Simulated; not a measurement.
# C5H8O2 (ethyl acrylate) at CAM-B3LYP/6-31G(d) (spherical functions)

Aim: the electronic atomisation energy of C5H8O2 (ethyl acrylate) at CAM-B3LYP/6-31G* (spherical functions), from 4 runs. 

Program for the calculation: unnamed code.

51 further runs of the same task are left out: 51 set aside as unsound or not needed.

## Step 1: The structure to begin with

The species is C5H8O2 (15 atoms), meant as a singlet with charge 0. As SMILES, `C=CC(=O)OCC`. The coordinates come from a PBE0-D4/def2-TZVP relaxation. This is one conformer, not always the lowest.

Bond lengths: C1–C2 1.326 Å, C2–C3 1.477 Å, C3–O4 1.205 Å, C3–O5 1.338 Å, O5–C6 1.431 Å, C6–C7 1.505 Å, C1–H8 1.083 Å, C1–H9 1.084 Å, C2–H10 1.084 Å, C6–H11 1.093 Å, C6–H12 1.093 Å, C7–H13 1.092 Å, C7–H14 1.092 Å, C7–H15 1.092 Å. Some angles: C1–C2–C3 124.5°, C2–C3–O4 123.2°, C2–C3–O5 113.2°, O4–C3–O5 123.6°, C3–O5–C6 115.6°, O5–C6–C7 107.7°, C1–C2–H10 122.0°, C3–C2–H10 113.5°, C2–C1–H8 121.2°, C2–C1–H9 121.1°.

## Step 2: A single-point energy at CAM-B3LYP/6-31G(d) (spherical functions)

Contents of job.yaml:

```yaml
basis:
  gaussian:
    orbitals: 6-31G_st_-spherical.json
crystal:
  periodic: [false, false, false]
  atoms:
    - {symbol: C, position_ang: [-0.878700, 2.483100, -0.531070]}
    - {symbol: C, position_ang: [-1.003580, 1.496170, -1.408270]}
    - {symbol: C, position_ang: [-0.545410, 0.110730, -1.178610]}
    - {symbol: O, position_ang: [-0.675010, -0.769630, -1.991360]}
    - {symbol: O, position_ang: [0.024980, -0.064590, 0.018680]}
    - {symbol: C, position_ang: [0.487550, -1.389780, 0.296030]}
    - {symbol: C, position_ang: [1.095530, -1.384320, 1.672280]}
    - {symbol: H, position_ang: [-0.416860, 2.319640, 0.435120]}
    - {symbol: H, position_ang: [-1.235830, 3.481030, -0.756870]}
    - {symbol: H, position_ang: [-1.463750, 1.644850, -2.378220]}
    - {symbol: H, position_ang: [-0.356400, -2.080430, 0.223730]}
    - {symbol: H, position_ang: [1.211090, -1.678650, -0.470410]}
    - {symbol: H, position_ang: [0.359580, -1.094020, 2.424490]}
    - {symbol: H, position_ang: [1.936570, -0.690430, 1.726120]}
    - {symbol: H, position_ang: [1.460260, -2.383700, 1.918360]}
hamiltonian:
  xc: {name: CAM-B3LYP}
accuracy: high
output:
  orbitals: {seedname: orbitals}
```

The basis set 6-31G* is read from a file made from the Basis Set Exchange's data (not shown).

Launch:

```sh
$ dft run job.yaml --threads 1 --pin off --max-ram 3480MiB --events-out events.jsonl --progress --plain --runs-dir runs
```

Standard output:

```text
Warning: RAYON_NUM_THREADS=1 ignored (pool sized by the plan → 1); use --threads N
Functional definition: CAM-B3LYP
  name "CAM-B3LYP"
  parameter alpha = 0.19
  parameter beta = 0.46
  parameter omega = 0.33/bohr
  parameter ac = 0.81
  exchange = (1 - alpha - beta)*b88_x + beta*b88_x_sr(omega) + alpha*exact_x + beta*exact_x_lr(omega)
  correlation = (1 - ac)*vwn5_c + ac*lyp_c
2847 factors; integrals over basis functions are off by at most 2.4e-8 eV
526 factors; integrals over basis functions are off by at most 2.4e-9 eV
mean field evaluation 1: about -9397.8627 eV, gradient 5.7e1 eV
mean field evaluation 2: about -9396.6807 eV, gradient 6.6e1 eV
mean field evaluation 4: about -9404.1975 eV, gradient 3.2e0 eV
mean field evaluation 8: about -9404.5608 eV, gradient 3.0e-1 eV
mean field evaluation 16: about -9404.5610 eV, gradient 2.7e-4 eV
mean field -9404.56100382 eV, -345.6112422501 hartree, gradient 5.3e-8 eV, S^2 0.000000; 0 other end points of the search recorded, 0 dependent functions left out
reference -9404.56102343 eV, -345.6112429706 hartree; 27, 27 occupied and 87, 87 virtual orbitals, 2847 factors
Total energy: -9404.56102343 eV, -345.6112429706 hartree
```

Run time: 9.9 s. Hardware: 1 thread of Intel Xeon 6975P-C (Granite Rapids), shared host; peak memory 0.57 GiB.

## Step 3: The C atom

Contents of run.yaml:

```yaml
crystal:
  periodic: [false, false, false]
  atoms:
    - {symbol: C, position_ang: [0.000000, 0.000000, 0.000000]}
basis:
  gaussian: {orbitals: 6-31G_st_-spherical.json}
total_charge: 0
magnetization: {spin_polarized: true, initial_magnetization: 2}
hamiltonian: {xc: {name: CAM-B3LYP}}
accuracy: high
```

The basis set 6-31G* is read from a file made from the Basis Set Exchange's data (not shown).

Launch:

```sh
$ dft run run.yaml --threads 1 --pin off --max-ram 3480MiB --events-out events.jsonl --progress --plain --runs-dir runs
```

Standard output, cut to the lines that bear on the results:

```text
Warning: RAYON_NUM_THREADS=1 ignored (pool sized by the plan → 1); use --threads N
[... 8 set-up lines as earlier in the session ...]
96 factors; integrals over basis functions are off by at most 1.1e-9 eV
60 factors; integrals over basis functions are off by at most 1.0e-9 eV
mean field evaluation 1: about -1029.1279 eV, gradient 3.2e0 eV
mean field evaluation 2: about -1029.1840 eV, gradient 5.7e-1 eV
mean field evaluation 4: about -1029.1863 eV, gradient 1.2e-1 eV
mean field evaluation 8: about -1029.1864 eV, gradient 1.8e-5 eV
mean field -1029.18642889 eV, -37.8219036542 hartree, gradient 2.0e-8 eV, S^2 2.001862; 0 other end points of the search recorded, 0 dependent functions left out
reference -1029.18643746 eV, -37.8219039690 hartree; 4, 2 occupied and 10, 12 virtual orbitals, 96 factors
Total energy: -1029.18643746 eV, -37.8219039690 hartree
```

It took 0.22 s on 1 thread of Intel Xeon 6975P-C (Granite Rapids), shared host.

## Step 4: The H atom, same level

Contents of input.yaml:

```yaml
crystal:
  periodic: [false, false, false]
  atoms:
    - {symbol: H, position_ang: [0.000000, 0.000000, 0.000000]}
basis:
  gaussian:
    orbitals: "6-31G*"
magnetization:
  spin_polarized: true
  initial_magnetization: 1
hamiltonian:
  xc: {name: CAM-B3LYP}
accuracy: high
```

Run the same way, it converges to -0.49683 Eh (log not shown).

## Step 5: The O atom, same level

Contents of input.yaml:

```yaml
crystal:
  periodic: [false, false, false]
  atoms:
    - symbol: O
      position_ang: [0.000000, 0.000000, 0.000000]
basis:
  gaussian: {orbitals: 6-31G_st_-spherical.json}
magnetization: {spin_polarized: true, initial_magnetization: 2}
hamiltonian: {xc: {name: CAM-B3LYP}}
accuracy: high
```

The basis set 6-31G* is read from a file made from the Basis Set Exchange's data (not shown).

Run the same way, it converges to -75.03601 Eh (log not shown).

## Step 6: Outcome

Level: CAM-B3LYP/6-31G* (spherical functions).

```
                     quantity          value
       molecule: total energy  -345.61124 Eh
        molecule: HOMO energy       -9.08 eV
        molecule: LUMO energy        0.32 eV
      molecule: HOMO–LUMO gap        9.40 eV
         C atom: total energy   -37.82190 Eh
                 C atom: ⟨S²⟩          2.002
         H atom: total energy    -0.49683 Eh
                 H atom: ⟨S²⟩          0.750
         O atom: total energy   -75.03601 Eh
                 O atom: ⟨S²⟩          2.002
electronic atomisation energy      66.806 eV
```

Taking the molecule apart into free atoms costs 66.81 eV (1541 kcal/mol), before zero-point energy and without spin-orbit coupling.
